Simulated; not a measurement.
# Hf3Ge2: the cost of one run

Method: DFT PBE, scalar-relativistic, plane waves, PAW.

1 further run of the same task is left out (it didn't finish).

## Step 1: The starting structure

Symmetry: I4/mmm, No. 139, tetragonal system. The conventional cell has a = 6.996 Å, b = 6.996 Å, c = 6.229 Å, α = 90.00°, β = 90.00°, γ = 90.00°. Hf (site symmetry -4m2) has 2 Ge at 1.56 Å as nearest neighbours. Hf (site symmetry 4/mmm) has 4 Ge at 3.50 Å and 8 Hf at 3.83 Å as nearest neighbours. Around Ge (site symmetry mmm) lie 2 Hf at 1.56 Å.

Coordinates:

```
CELL_PARAMETERS angstrom
-3.49782 3.49782 3.11449
3.49782 -3.49782 3.11449
3.49782 3.49782 -3.11449
ATOMIC_POSITIONS crystal
Hf 0.75000 0.25000 0.50000
Hf 0.25000 0.75000 0.50000
Hf 0.50000 0.50000 0.00000
Ge 0.50000 0.00000 0.50000
Ge 0.00000 0.50000 0.50000
```

Recipe of the guess: random cell by space group and Wyckoff sites (I4/mmm, No. 139). Lengths come from tabulated atomic sizes and are only a guess.

## Step 2: Probe: one point on a coarse mesh

Contents of input.yaml:

```yaml
crystal:
  lattice:
    - [-3.49782375, 3.49782375, 3.11449484]
    - [3.49782375, -3.49782375, 3.11449484]
    - [3.49782375, 3.49782375, -3.11449484]
  atoms:
    - { symbol: Hf, position: [0.75, 0.25, 0.5] }
    - { symbol: Hf, position: [0.25, 0.75, 0.5] }
    - { symbol: Hf, position: [0.5, 0.5, 0.0] }
    - { symbol: Ge, position: [0.5, 0.0, 0.5] }
    - { symbol: Ge, position: [0.0, 0.5, 0.5] }
basis:
  ecutwfc: 420
kpoints:
  mp_grid: { grid: [4, 4, 4] }
hamiltonian:
  xc: pbe
scf:
  occupations: { method: gaussian, width: 0.1 }
  lower_state_search: "off"
output:
  forces: true
  stress: true
  eigenvalues: true
```

The run is started by

```bash
$ dft run input.yaml --threads 1 --pin off --max-ram 2560MiB --backend cpu --events-out ev --progress --plain --runs-dir out
```

What time and memory should one allow on 1 thread of Intel Xeon Platinum 8259CL at 2.50GHz (Skylake/Cascade Lake), shared host?

About 12 s, with a peak of 0.52 GiB.
